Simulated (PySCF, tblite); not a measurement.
# C₅H₁₁BrGeSi: geometry, infrared bands and NMR shifts

Aim: predict the infrared bands and NMR shifts of C₅H₁₁BrGeSi (`C=[C](C)[Ge@H]([Br])[C](=C)[SiH3]`).

Computed with tblite 0.8.0 and PySCF 2.14.0, with density-fitted response routines of our own, on a single molecule in the gas phase. Atoms count from 0, in the outputs and in this text.

### Step 1. The starting structure

19 atoms, charge 0, multiplicity 1; geometry from: force field or distance geometry start.

Bonds of the start (Å): C0–C1 1.32, C1–C2 1.49, C1–Ge3 1.93, Ge3–Br4 2.32, Ge3–C5 1.92, C5–C6 1.31, C5–Si7 1.86, C0–H8 1.08, C0–H9 1.08, C2–H10 1.09, C2–H11 1.11, C2–H12 1.14, Ge3–H13 1.56, C6–H14 1.08, C6–H15 1.11, Si7–H16 1.48, Si7–H17 1.45, Si7–H18 1.46.

### Step 2. Relaxing the molecule with GFN2-xTB

Job settings and geometry (Å):

```
{"job": {"kind": "relax", "xc": "GFN2-xTB", "basis": "xTB"}, "charge": 0, "multiplicity": 1}
C     -2.253900    -0.605200    -1.373500
C     -1.689800    -0.014500    -0.331600
C     -2.302500    -0.113000     1.027400
Ge    -0.036700     0.927600    -0.656900
Br     0.145800     1.497600    -2.896200
C      1.449100    -0.125700    -0.049200
C      1.612400    -1.401700    -0.283300
Si     2.765200     0.748200     0.937200
H     -3.182400    -1.140600    -1.226200
H     -1.800000    -0.530800    -2.345500
H     -1.574500    -0.123700     1.837200
H     -2.916900    -1.038400     1.025000
H     -3.052700     0.725300     1.191800
H     -0.039600     2.206400     0.239900
H      0.925600    -2.024900    -0.834300
H      2.512100    -1.888700     0.135200
H      4.102000     0.550400     0.341100
H      2.536000     2.175200     0.970900
H      2.791100     0.185700     2.283700
```

Command:

```sh
> OMP_NUM_THREADS=1 python probes_run.py task.json out
```

This one command runs all jobs of the session in turn.

Standard output:

```text
step      E/eV     max force
  0    -653.34823    1.562
  1    -653.44416    1.031
  2    -653.49902    0.671
  3    -653.53811    0.451
  4    -653.58827    0.583
  5    -653.61676    0.479
  6    -653.63934    0.350
  7    -653.65261    0.311
  8    -653.66377    0.278
  9    -653.67275    0.269
 10    -653.68070    0.187
 11    -653.68566    0.151
 12    -653.68944    0.145
 13    -653.69326    0.195
 14    -653.69702    0.185
 15    -653.70044    0.142
 16    -653.70329    0.126
 17    -653.70572    0.131
 18    -653.70790    0.138
 19    -653.70972    0.116
 20    -653.71122    0.107
 21    -653.71255    0.084
 22    -653.71380    0.088
 23    -653.71490    0.078
 24    -653.71575    0.061
 25    -653.71641    0.060
 26    -653.71702    0.062
 27    -653.71768    0.078
 28    -653.71832    0.065
 29    -653.71885    0.059
 30    -653.71926    0.050
 31    -653.71957    0.043
 32    -653.71981    0.038
 33    -653.72000    0.031
 34    -653.72021    0.040
 35    -653.72053    0.050
 36    -653.72105    0.068
 37    -653.72174    0.082
 38    -653.72248    0.064
 39    -653.72320    0.067
 40    -653.72391    0.068
 41    -653.72456    0.074
 42    -653.72517    0.071
 43    -653.72577    0.059
 44    -653.72642    0.088
 45    -653.72725    0.097
 46    -653.72835    0.140
 47    -653.72965    0.144
 48    -653.73087    0.084
 49    -653.73165    0.090
 50    -653.73098    0.209
 51    -653.73292    0.076
 52    -653.73343    0.060
 53    -653.73527    0.067
 54    -653.73572    0.064
 55    -653.73691    0.057
 56    -653.73763    0.067
 57    -653.73846    0.059
 58    -653.73897    0.056
 59    -653.73937    0.041
 60    -653.73971    0.053
 61    -653.74006    0.058
 62    -653.74048    0.041
 63    -653.74100    0.046
 64    -653.74129    0.041
 65    -653.74177    0.045
 66    -653.74208    0.035
 67    -653.74227    0.030
 68    -653.74242    0.024
 69    -653.74257    0.037
 70    -653.74277    0.046
 71    -653.74301    0.040
 72    -653.74320    0.028
 73    -653.74334    0.027
 74    -653.74347    0.034
 75    -653.74362    0.045
 76    -653.74378    0.041
 77    -653.74393    0.032
 78    -653.74406    0.029
 79    -653.74422    0.035
 80    -653.74448    0.052
 81    -653.74487    0.055
 82    -653.74534    0.053
 83    -653.74581    0.051
 84    -653.74628    0.042
 85    -653.74679    0.060
 86    -653.74735    0.064
 87    -653.74769    0.040
 88    -653.74786    0.051
 89    -653.74800    0.026
 90    -653.74809    0.021
 91    -653.74822    0.026
 92    -653.74846    0.037
 93    -653.74876    0.041
 94    -653.74905    0.038
 95    -653.74934    0.051
 96    -653.74973    0.058
 97    -653.75032    0.057
 98    -653.75106    0.049
 99    -653.75166    0.057
100    -653.75217    0.060
101    -653.75282    0.063
102    -653.75349    0.080
103    -653.75417    0.060
104    -653.75479    0.045
105    -653.75533    0.050
106    -653.75568    0.052
107    -653.75631    0.050
108    -653.75693    0.066
109    -653.75749    0.056
110    -653.75803    0.056
111    -653.75854    0.049
112    -653.75889    0.053
113    -653.75928    0.052
114    -653.75980    0.050
115    -653.76013    0.037
116    -653.76054    0.041
117    -653.76081    0.036
118    -653.76102    0.032
119    -653.76120    0.027
120    -653.76139    0.029
121    -653.76154    0.026
122    -653.76170    0.029
123    -653.76191    0.033
124    -653.76221    0.034
125    -653.76258    0.057
126    -653.76296    0.043
127    -653.76331    0.033
128    -653.76359    0.036
129    -653.76380    0.034
130    -653.76404    0.044
131    -653.76429    0.038
132    -653.76458    0.035
133    -653.76489    0.037
134    -653.76528    0.047
135    -653.76575    0.070
136    -653.76632    0.063
137    -653.76689    0.052
138    -653.76736    0.054
139    -653.76768    0.039
140    -653.76800    0.044
141    -653.76839    0.041
142    -653.76866    0.039
143    -653.76894    0.037
144    -653.76922    0.038
145    -653.76956    0.041
146    -653.76997    0.042
147    -653.77045    0.054
148    -653.77099    0.058
149    -653.77155    0.048
150    -653.77200    0.044
151    -653.77233    0.053
152    -653.77272    0.042
153    -653.77310    0.046
154    -653.77359    0.046
155    -653.77403    0.041
156    -653.77446    0.039
157    -653.77484    0.039
158    -653.77518    0.041
159    -653.77544    0.034
160    -653.77562    0.049
161    -653.77589    0.030
162    -653.77613    0.026
163    -653.77636    0.028
164    -653.77654    0.028
165    -653.77670    0.028
166    -653.77680    0.020
167    -653.77688    0.023
168    -653.77699    0.023
169    -653.77713    0.024
170    -653.77729    0.027
171    -653.77742    0.021
172    -653.77753    0.018
173    -653.77762    0.018
174    -653.77774    0.023
175    -653.77787    0.027
176    -653.77804    0.031
177    -653.77825    0.032
178    -653.77850    0.034
179    -653.77873    0.032
180    -653.77897    0.031
181    -653.77926    0.038
182    -653.77960    0.038
183    -653.77999    0.045
184    -653.78031    0.041
185    -653.78055    0.056
186    -653.78084    0.037
187    -653.78116    0.031
188    -653.78142    0.038
189    -653.78168    0.048
190    -653.78194    0.038
191    -653.78218    0.040
192    -653.78249    0.041
193    -653.78284    0.047
194    -653.78326    0.057
195    -653.78370    0.046
196    -653.78401    0.048
197    -653.78432    0.052
198    -653.78462    0.041
199    -653.78499    0.031
200    -653.78518    0.036
201    -653.78531    0.031
202    -653.78537    0.019
203    -653.78542    0.014
204    -653.78547    0.009
```

Relaxation path: (not every step is listed)

| step | energy from step 0 (eV) | largest force (eV/Å) |
| --- | --- | --- |
| 0 | 0.0000 | 1.5622 |
| 1 | -0.0959 | 1.0314 |
| 2 | -0.1508 | 0.6711 |
| 3 | -0.1899 | 0.4514 |
| 4 | -0.2400 | 0.5830 |
| 5 | -0.2685 | 0.4792 |
| 6 | -0.2911 | 0.3501 |
| 7 | -0.3044 | 0.3109 |
| 8 | -0.3155 | 0.2777 |
| 27 | -0.3695 | 0.0784 |
| 46 | -0.3801 | 0.1399 |
| 65 | -0.3935 | 0.0447 |
| 84 | -0.3981 | 0.0424 |
| 103 | -0.4059 | 0.0602 |
| 122 | -0.4135 | 0.0294 |
| 141 | -0.4202 | 0.0409 |
| 160 | -0.4274 | 0.0489 |
| 179 | -0.4305 | 0.0319 |
| 198 | -0.4364 | 0.0406 |
| 199 | -0.4368 | 0.0310 |
| 200 | -0.4370 | 0.0361 |
| 201 | -0.4371 | 0.0307 |
| 202 | -0.4371 | 0.0190 |
| 203 | -0.4372 | 0.0139 |
| 204 | -0.4372 | 0.0087 |

Distances of close pairs at the start and the end, largest changes first:

| bond | before (Å) | after (Å) | change (Å) |
| --- | --- | --- | --- |
| Ge3–C5 | 1.920 | 1.980 | +0.060 |
| C1–Ge3 | 1.930 | 1.986 | +0.056 |
| C2–H12 | 1.137 | 1.091 | -0.046 |
| C5–Si7 | 1.862 | 1.891 | +0.028 |
| Ge3–H13 | 1.562 | 1.535 | -0.027 |
| C6–H15 | 1.105 | 1.081 | -0.025 |
| C2–H11 | 1.111 | 1.088 | -0.022 |
| Ge3–Br4 | 2.318 | 2.298 | -0.020 |

The final coordinates are the input of the step that follows.

### Step 3. Vibrational analysis with GFN2-xTB

Job settings and geometry (Å):

```
{"job": {"kind": "ir", "xc": "GFN2-xTB", "basis": "xTB"}, "charge": 0, "multiplicity": 1}
C     -2.318816    -0.455154    -1.548517
C     -1.786607    -0.102391    -0.389698
C     -2.358867    -0.502084     0.932112
Ge    -0.119670     0.971993    -0.280848
Br     0.231941     1.996747    -2.307427
C      1.513136    -0.061787     0.148667
C      1.475424    -1.382362     0.032082
Si     3.057053     0.901341     0.661985
H     -3.215534    -1.054817    -1.607080
H     -1.890409    -0.152490    -2.492214
H     -1.630756    -1.084795     1.498307
H     -3.263726    -1.093777     0.806499
H     -2.596038     0.385817     1.519849
H     -0.280055     2.159295     0.679343
H      0.584283    -1.916099    -0.276329
H      2.336196    -2.001299     0.241185
H      4.104012    -0.074300     0.959022
H      3.439392     1.789130    -0.436316
H      2.709238     1.686280     1.851918
```

Standard output:

```text
mode    cm-1     km/mol
  1      22.6      0.30
  2      37.8      0.23
  3      59.2      0.69
  4      69.2      0.81
  5      80.4      3.58
  6      87.7      3.17
  7     130.9      0.32
  8     159.9      1.40
  9     227.7      0.81
 10     276.0      1.99
 11     283.5      7.57
 12     317.7     16.92
 13     323.2     13.69
 14     372.4     18.67
 15     425.1      3.06
 16     521.4      2.91
 17     544.2     71.00
 18     558.3     70.59
 19     629.0    134.25
 20     636.4    223.90
 21     677.5     21.73
 22     692.6     78.81
 23     760.5    144.67
 24     765.3     23.00
 25     774.6    172.70
 26     787.2    519.94
 27     907.9     23.69
 28     927.9     25.20
 29     953.9      5.12
 30    1003.9      7.75
 31    1038.5      0.04
 32    1092.3     14.62
 33    1174.5     10.44
 34    1396.8      5.56
 35    1416.0      5.89
 36    1423.1      7.04
 37    1472.6      9.19
 38    1478.1      4.14
 39    1645.0      8.77
 40    1685.3      5.82
 41    1755.8    390.12
 42    2229.4    243.85
 43    2267.6    180.91
 44    2280.0    405.59
 45    2977.3     23.62
 46    2992.4     14.92
 47    3018.7     47.41
 48    3019.8     17.58
 49    3059.8     38.96
 50    3060.1     39.78
 51    3084.8     52.50
```

Which atoms move in the most intense modes:

| cm⁻¹ | km/mol | atoms |
| --- | --- | --- |
| 636 | 223.9 | H13 69 % |
| 760 | 144.7 | H16 54 %, H17 20 %, H18 18 % |
| 775 | 172.7 | H17 48 %, H18 44 % |
| 787 | 519.9 | H18 24 %, H17 21 %, H16 20 %, Si7 19 % |
| 1756 | 390.1 | H13 98 % |
| 2229 | 243.8 | H18 96 % |
| 2268 | 180.9 | H17 90 % |
| 2280 | 405.6 | H16 89 % |

### Step 4. NMR shieldings: PBE0/pcSseg-1

Settings changed since step 3:

```diff
@@ -1,2 +1,2 @@
-{"job": {"kind": "ir", "xc": "GFN2-xTB", "basis": "xTB"}, "charge": 0, "multiplicity": 1}
+{"job": {"kind": "nmr", "xc": "PBE0", "basis": "pcSseg-1"}, "charge": 0, "multiplicity": 1}
 C     -2.318816    -0.455154    -1.548517
```

Method: GIAO PBE0/pcSseg-1 NMR shielding, non-relativistic, gas phase.

Standard output:

```text
coarse grid: 74256 points
cycle   1  E = -5136.2407648186  dE = -1.276e+00  |g| = 1.166e+00  |ddm| = 4.173e+00
cycle   2  E = -5136.1997007395  dE =  4.106e-02  |g| = 1.080e+00  |ddm| = 1.256e+00
cycle   3  E = -5136.3371962302  dE = -1.375e-01  |g| = 2.016e-01  |ddm| = 8.946e-01
cycle   4  E = -5136.3431079940  dE = -5.912e-03  |g| = 4.944e-02  |ddm| = 1.995e-01
cycle   5  E = -5136.3434745513  dE = -3.666e-04  |g| = 2.218e-02  |ddm| = 5.878e-02
cycle   6  E = -5136.3436028175  dE = -1.283e-04  |g| = 3.110e-03  |ddm| = 2.038e-02
cycle   7  E = -5136.3436047364  dE = -1.919e-06  |g| = 1.029e-03  |ddm| = 3.891e-03
final grid: 153176 points
cycle   8  E = -5136.3436095468  dE =  5.293e-08  |g| = 1.338e-03  |ddm| = 3.889e-03
cycle   9  E = -5136.3436091942  dE =  3.526e-07  |g| = 1.816e-03  |ddm| = 3.207e-03
cycle  10  E = -5136.3436099965  dE = -8.023e-07  |g| = 2.389e-04  |ddm| = 1.785e-03
cycle  11  E = -5136.3436100112  dE = -1.469e-08  |g| = 3.276e-05  |ddm| = 2.215e-04
cycle  12  E = -5136.3436100114  dE = -2.201e-10  |g| = 9.103e-06  |ddm| = 3.664e-05
converged SCF energy = -5136.3436100114

GIAO shielding tensors (ppm)
atom      isotropic    diamagn.    paramagn.     s11        s22        s33       span
  0 C       50.645     252.125    -201.480    -64.574     63.569    152.939    217.513
  1 C       36.443     265.256    -228.812    -66.466     20.267    155.529    221.995
  2 C      160.436     246.749     -86.314    146.504    147.497    187.306     40.802
  3 Ge    1340.445    2756.420   -1415.975   1255.675   1360.209   1405.452    149.777
  4 Br    2723.412    3125.790    -402.378   2575.776   2724.413   2870.047    294.271
  5 C       33.570     266.832    -233.262    -68.248     -5.031    173.989    242.236
  6 C       34.893     255.404    -220.511    -84.339     34.410    154.609    238.947
  7 Si     416.157     880.373    -464.216    369.874    416.906    461.691     91.816
  8 H       25.295      30.051      -4.756     22.355     24.634     28.897      6.542
  9 H       25.661      32.110      -6.449     21.638     23.780     31.566      9.928
 10 H       29.698      31.217      -1.520     24.622     29.759     34.713     10.091
 11 H       29.503      29.297       0.206     25.413     27.336     35.761     10.348
 12 H       29.530      29.130       0.400     24.817     28.588     35.186     10.369
 13 H       25.650      29.928      -4.277     19.301     21.136     36.514     17.213
 14 H       25.073      34.215      -9.142     21.766     22.829     30.625      8.858
 15 H       24.742      30.960      -6.219     22.219     23.363     28.642      6.422
 16 H       27.531      28.555      -1.024     24.078     25.586     32.929      8.852
 17 H       27.103      28.514      -1.411     22.559     27.867     30.884      8.325
 18 H       27.294      28.826      -1.532     23.631     26.266     31.987      8.356
```

Wall time 98 s (1 thread of Arm Neoverse V1, shared host); peak memory 1.1 GiB.

Shifts follow as δ = σ(reference) − σ, with reference shieldings (ppm) from runs at the same level and on the same kind of geometry: ¹H TMS 31.72, ¹³C TMS 186.9, ²⁹Si TMS 349.2, ⁷³Ge GeMe4 1331, ⁷⁹Br HBr 2622. The references are single molecules in the gas phase. Atoms listed in one row are averaged.

| atoms | environment | σ (ppm) | δ (ppm) |
| --- | --- | --- | --- |
| C5 | fully substituted alkene carbon | 33.6 | 153.4 |
| C6 | terminal =CH2 carbon | 34.9 | 152.0 |
| C1 | fully substituted alkene carbon | 36.4 | 150.5 |
| C0 | terminal =CH2 carbon | 50.6 | 136.3 |
| C2 | allylic methyl carbon | 160.4 | 26.5 |
| H15 | hydrogen on a terminal =CH2 carbon | 24.74 | 6.98 |
| H14 | hydrogen on a terminal =CH2 carbon | 25.07 | 6.64 |
| H8 | hydrogen on a terminal =CH2 carbon | 25.30 | 6.42 |
| H13 | hydrogen on a germanium bonded to 2 C, Br | 25.65 | 6.07 |
| H9 | hydrogen on a terminal =CH2 carbon | 25.66 | 6.06 |
| H16, H17, H18 | hydrogen on a silicon bonded to C | 27.31 | 4.41 |
| H10, H11, H12 | hydrogen on an allylic methyl carbon | 29.58 | 2.14 |
| Ge3 | germanium bonded to 2 C, Br, H | 1340 | -9 |
| Br4 | bromine bonded to Ge | 2723 | -101 |
| Si7 | silicon bonded to C, 3 H | 416.2 | -67.0 |

The run also stored atomic charges by several schemes (e):

| atoms | Mulliken | IAO | Hirshfeld | ESP fit |
| --- | --- | --- | --- | --- |
| C0 | -0.05 | -0.30 | -0.10 | -0.55 |
| C1 | -0.69 | -0.20 | -0.07 | 0.35 |
| C2 | -0.16 | -0.42 | -0.12 | -0.60 |
| Ge3 | 0.92 | 0.71 | 0.35 | -0.12 |
| Br4 | -0.38 | -0.27 | -0.14 | -0.14 |
| C5 | -0.80 | -0.49 | -0.17 | 0.02 |
| C6 | -0.06 | -0.26 | -0.08 | -0.36 |
| Si7 | 0.57 | 0.60 | 0.30 | 0.32 |

Mayer bond orders: C0–C1 1.97, C1–C2 1.03, C1–Ge3 0.84, Ge3–Br4 0.89, Ge3–C5 0.85, C5–C6 1.94, C5–Si7 0.85.

### Step 5. Outcome

| quantity | value |
| --- | --- |
| strongest single infrared mode (GFN2-xTB) | 787 cm⁻¹, 520 km/mol |
| zero-point energy (GFN2-xTB) | 82.3 kcal/mol |
| ¹³C shifts against TMS (PBE0/pcSseg-1) | 153.4, 152.0, 150.5, 136.3, 26.5 ppm |
| ¹H shifts against TMS (PBE0/pcSseg-1, means over atoms taken as alike) | 6.98, 6.64, 6.42, 6.07, 6.06, 4.41, 2.14 ppm |
| ⁷³Ge shifts against GeMe4 (PBE0/pcSseg-1) | -9 ppm |
| ⁷⁹Br shifts against HBr (PBE0/pcSseg-1) | -101 ppm |
| ²⁹Si shifts against TMS (PBE0/pcSseg-1) | -67.0 ppm |

In words: Relaxing lowered the energy by 0.437 eV in 204 steps; the close pair that moved most is Ge3–C5, from 1.920 to 1.980 Å. No mode is imaginary among the 51: a minimum at this level. The strongest single mode, at 787 cm⁻¹, has its largest shares on H18, H17, H16 and Si7 (the list is cut at 4 atoms). Unscaled tight-binding wavenumbers are off by several per cent, some by more. Its intensities can rank the bands wrongly. At PBE0/pcSseg-1: The widest tensor belongs to Br4: span 294 ppm, with a paramagnetic part of -402 ppm. Spin-orbit coupling is left out, which matters for shieldings and couplings at and beside the heavy atoms.
